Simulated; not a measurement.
# TaN-HfN mixtures: scan of ordered alloys across composition

Wanted for TaN-HfN mixtures: a scan of ordered alloys across composition.

Program: an electronic-structure code, driven from Python. Level of theory: DFT LDA, plane waves, PAW. These are calculated values, not measurements.

## Step 1: The system

TaN Fm-3m: The structure is cubic, space group Fm-3m (No. 225). The conventional cell has a = 4.360 Å, b = 4.360 Å, c = 4.360 Å, α = 90.00°, β = 90.00°, γ = 90.00°. Ta (site symmetry m-3m) is surrounded by 6 N at 2.18 Å. Around N (site symmetry m-3m) lie 6 Ta at 2.18 Å.

HfTa3N4 Pm-3m: It takes space group Pm-3m (No. 221, cubic). Conventional cell: a = 4.397 Å, b = 4.397 Å, c = 4.397 Å, α = 90.00°, β = 90.00°, γ = 90.00°. Hf (site symmetry m-3m) is surrounded by 6 N at 2.20 Å. Around Ta (site symmetry 4/mmm) lie 6 N at 2.20 Å. Around N (site symmetry m-3m) lie 6 Ta at 2.20 Å. Only part of the 4 independent sites is listed.

HfTaN2 P4/mmm: It takes space group P4/mmm (No. 123, tetragonal). The conventional cell has a = 3.136 Å, b = 3.136 Å, c = 4.435 Å, α = 90.00°, β = 90.00°, γ = 90.00°. Hf (site symmetry 4/mmm) is surrounded by 6 N at 2.22 Å. Around Ta (site symmetry 4/mmm) lie 6 N at 2.22 Å. N (site symmetry 4/mmm) has 2 Hf at 2.22 Å and 4 Ta at 2.22 Å as nearest neighbours. Only part of the 4 independent sites is listed.

Hf3TaN4 Pm-3m: Symmetry: Pm-3m, No. 221, cubic system. Conventional cell: a = 4.473 Å, b = 4.473 Å, c = 4.473 Å, α = 90.00°, β = 90.00°, γ = 90.00°. Hf (site symmetry 4/mmm) has 6 N at 2.24 Å as nearest neighbours. Around Ta (site symmetry m-3m) lie 6 N at 2.24 Å. N (site symmetry 4/mmm) is surrounded by 4 Hf at 2.24 Å and 2 Ta at 2.24 Å. Only part of the 4 independent sites is listed.

HfN Fm-3m: Symmetry: Fm-3m, No. 225, cubic system. The conventional cell has a = 4.510 Å, b = 4.510 Å, c = 4.510 Å, α = 90.00°, β = 90.00°, γ = 90.00°. Around Hf (site symmetry m-3m) lie 6 N at 2.25 Å. N (site symmetry m-3m) is surrounded by 6 Hf at 2.25 Å.

The script holds or builds the structure itself.

## Step 2: The code

File run_alloy.py:

```python
'''Mixing of Ta and Hf on the rocksalt lattice, after relaxing cells and atoms.'''

from collections import Counter
import csv
import warnings

import dft as az
import numpy as np


def rocksalt(a_site, b_site, a):
    return (
        az.Lattice.fcc(a)
        .space_group(225)
        .atom(a_site, (0, 0, 0))
        .atom(b_site, (0.5, 0.5, 0.5))
        .primitive()
    )

A_FIRST, A_LAST = 4.36, 4.51


def run_phase(name, crystal):
    calc = (
        crystal.calculation()
        .functional(az.Functional.LDA)
        .accuracy('low')
        .eigensolver('auto', full_accuracy=True)
        .scf(tolerance=1e-09)
        .basis(520)
        .kpoints(spacing=0.3)
        .occupations('gaussian', width=0.05)
        .band_table()
    )
    calc = calc.relax(force_tolerance=0.01, max_steps=40, cell=True)
    return calc.run(threads=1)


def volume_per_atom(outcome):
    return abs(np.linalg.det(outcome.lattice.cell_ang)) / len(outcome.lattice.sites)


def counts(outcome):
    return Counter(site.symbol for site in outcome.lattice.sites)

warnings.simplefilter('ignore', az.DeckWarning)

# ordered cells: the first k mixed sites take the second element
phases = {}
for k in range(4 + 1):
    a = A_FIRST + (A_LAST - A_FIRST) * k / 4
    cell = rocksalt('Ta', 'N', a).conventional().resolved()
    sites = [site.position for site in cell.sites if site.symbol == 'Ta']
    for position in sites[:k]:
        cell = cell.substitution('Hf', at=position, replaces='Ta')
    phases[f'Ta{4 - k}Hf{k}'] = cell.resolved()

done = {}
for name, crystal in phases.items():
    done[name] = run_phase(name, crystal)
    print(f'{name}: {done[name].report["energy_sigma0_ev"]:.4f} eV, {len(done[name].lattice.sites)} atoms')

# x is the share of the second element on the mixed sites; both end members stand on this same lattice
x = {name: counts(o)['Hf'] / (counts(o)['Ta'] + counts(o)['Hf']) for name, o in done.items()}
first, last = min(x, key=x.get), max(x, key=x.get)
energy = {name: o.report['energy_sigma0_ev'] / len(o.lattice.sites) for name, o in done.items()}
volume = {name: volume_per_atom(o) for name, o in done.items()}
rows = []
for name in sorted(done, key=x.get):
    line = lambda table: (1 - x[name]) * table[first] + x[name] * table[last]
    rows.append((name, x[name], 1000 * (energy[name] - line(energy)), volume[name], 100 * (volume[name] / line(volume) - 1)))
with open('alloy.csv', 'w', newline='') as handle:
    writer = csv.writer(handle)
    writer.writerow(['cell', 'x(Hf)', 'E_mix (meV/atom)', 'V (A^3/atom)', 'excess V (%)'])
    writer.writerows([round(v, 4) if isinstance(v, float) else v for v in row] for row in rows)
print(open('alloy.csv').read())
# a fit of these few cells to Omega x(1 - x); small periodic cells, not a random solution
shape = np.array([row[1] * (1 - row[1]) for row in rows])
print('Omega =', round(float(shape @ [row[2] for row in rows] / (shape @ shape)), 1), 'meV/atom')
```

## Step 3: The calls as engine input

The package turns the script's settings into the engine's input (first run):

```yaml
crystal:
  lattice:
    - [4.36, 0.0, 0.0]
    - [2.66973002214123e-16, 4.36, 0.0]
    - [2.66973002214123e-16, 2.66973002214123e-16, 4.36]
  atoms:
    - { symbol: Ta, position: [0.0, 0.0, 0.0] }
    - { symbol: Ta, position: [0.0, 0.5, 0.5] }
    - { symbol: Ta, position: [0.5, 0.0, 0.5] }
    - { symbol: Ta, position: [0.5, 0.5, 0.0] }
    - { symbol: "N", position: [0.5, 0.5, 0.5] }
    - { symbol: "N", position: [0.0, 0.0, 0.5] }
    - { symbol: "N", position: [0.0, 0.5, 0.0] }
    - { symbol: "N", position: [0.5, 0.0, 0.0] }
accuracy: low
basis:
  ecutwfc: 520.0
kpoints:
  mp_grid:
    kspacing: 0.3
hamiltonian:
  xc: lda
scf:
  convergence:
    dr2_threshold: 1.0e-09
  occupations:
    method: gaussian
    width: 0.05
  eigensolver:
    kind: auto
    full_accuracy: true
relax:
  f_tol: 0.01
  max_steps: 40
  cell: {}
output:
  eigenvalues: true
```

## Step 4: The run

Command:

```console
$ python run_alloy.py
```

Log:

```text
Ta4Hf0: -40234.9950 eV, 8 atoms
Ta3Hf1: -46030.8765 eV, 8 atoms
Ta2Hf2: -51826.5923 eV, 8 atoms
Ta1Hf3: -57622.3964 eV, 8 atoms
Ta0Hf4: -63418.5080 eV, 8 atoms
cell,x(Hf),E_mix (meV/atom),V (A^3/atom),excess V (%)
Ta4Hf0,0.0,0.0,10.2644,0.0
Ta3Hf1,0.25,-0.404,10.4644,-0.2068
Ta2Hf2,0.5,19.8923,10.6926,-0.1424
Ta1Hf3,0.75,29.16,10.9253,-0.0395
Ta0Hf4,1.0,0.0,11.1513,0.0

Omega = 78.0 meV/atom
```

Wall time 3.1 min (1 thread of Arm Neoverse V2, shared host); peak memory 0.52 GiB.

## Step 5: What each run gave

One row for each of the 5 runs:

```csv
run,system,space group at the end,energy (eV/atom),final volume (Å³/atom),pressure (GPa),SCF cycles in all,CPU time (s)
1,TaN (8 atoms),Fm-3m,-5029.3744,10.26,-0.02,25,15
2,HfTa3N4 (8 atoms),Pm-3m,-5753.8596,10.46,0.00,36,25
3,HfTaN2 (8 atoms),P4/mmm,-6478.3240,10.69,0.00,46,66
4,Hf3TaN4 (8 atoms),Pm-3m,-7202.7996,10.93,-0.01,39,39
5,HfN (8 atoms),Fm-3m,-7927.3135,11.15,-0.01,33,38
```

Energies are extrapolated to zero smearing width, as in the script. Totals carry meaning only in balanced differences at one level of theory.

## Step 6: Path of the relaxation of run 1

Step by step:

| step | E - E(step 1) (eV/cell) | largest force component (eV/Å) | pressure (GPa) | volume (Å³) |
| --- | --- | --- | --- | --- |
| 1 | 0.0000 | 0.0000 | -3.47 | 82.88 |
| 2 | -0.0069 | 0.0000 | 1.53 | 81.78 |
| 3 | -0.0085 | 0.0000 | -0.02 | 82.12 |
| 4 | -0.0084 | 0.0000 | -0.02 | 82.12 |

Step 1 is the start. Step 4 repeats the geometry before it on a plane-wave basis chosen anew for that cell, so its energy need not be comparable with the rows above.

|  | before | after | change |
| --- | --- | --- | --- |
| a (Å) | 4.360 | 4.347 | -0.3 % |
| b (Å) | 4.360 | 4.347 | -0.3 % |
| c (Å) | 4.360 | 4.347 | -0.3 % |
| volume (Å³/atom) | 10.36 | 10.26 | -0.9 % |
| shortest distance (Å) | 2.180 | 2.173 | -0.3 % |
| space group (0.01 Å) | Fm-3m | Fm-3m | same |

The run keeps the 192 symmetry operations of the start, so it could not have lowered the symmetry.

## Step 7: How the relaxation of run 2 went

The steps of the relaxation:

| step | E - E(step 1) (eV/cell) | largest force component (eV/Å) | pressure (GPa) | volume (Å³) |
| --- | --- | --- | --- | --- |
| 1 | 0.0000 | 0.0000 | -5.41 | 85.04 |
| 2 | -0.0179 | 0.0000 | 2.63 | 83.11 |
| 3 | -0.0228 | 0.0000 | -0.07 | 83.73 |
| 4 | -0.0228 | 0.0000 | 0.00 | 83.72 |
| 5 | -0.0227 | 0.0000 | 0.00 | 83.72 |

Step 1 is the start. Step 5 repeats the geometry before it on a plane-wave basis chosen anew for that cell, so its energy need not be comparable with the rows above.

|  | before | after | change |
| --- | --- | --- | --- |
| a (Å) | 4.397 | 4.375 | -0.5 % |
| b (Å) | 4.397 | 4.375 | -0.5 % |
| c (Å) | 4.397 | 4.375 | -0.5 % |
| volume (Å³/atom) | 10.63 | 10.46 | -1.6 % |
| shortest distance (Å) | 2.199 | 2.187 | -0.5 % |
| space group (0.01 Å) | Pm-3m | Pm-3m | same |

The run keeps the 48 symmetry operations of the start, so it could not have lowered the symmetry.

## Step 8: Results

| quantity | value |
| --- | --- |
| runs compared | 5 |
| TaN (run 1): relaxed volume, space group | 10.26 Å³/atom, Fm-3m |
| HfTa3N4 (run 2): relaxed volume, space group | 10.46 Å³/atom, Pm-3m |
| HfTaN2 (run 3): relaxed volume, space group | 10.69 Å³/atom, P4/mmm |
| Hf3TaN4 (run 4): relaxed volume, space group | 10.93 Å³/atom, Pm-3m |
| HfN (run 5): relaxed volume, space group | 11.15 Å³/atom, Fm-3m |

In words: By relaxed volume an atom the order is TaN (run 1) < HfTa3N4 (run 2) < HfTaN2 (run 3) < Hf3TaN4 (run 4) < HfN (run 5). In CPU time, run 3 (HfTaN2 (8 atoms)) cost about 4.4 times as much as run 1 (TaN (8 atoms)). In run 1, the volume shrank by 0.9 % over 2 moves, and the space group stayed Fm-3m. In run 2, the volume shrank by 1.6 % over 3 moves, and the space group stayed Pm-3m. Notes:
- The run is spin-unpolarised.
- The program warned that this SCF threshold is loose for forces or stresses.
- Spin-orbit coupling, which matters for elements this heavy, is left out.
- These are small ordered cells, with both end members on the same lattice, which need not be their own; they aren't random solutions. Differences under about 40 meV an atom lie within the error of mesh and functional.
- The cells are prototypes set up for this calculation and needn't exist.
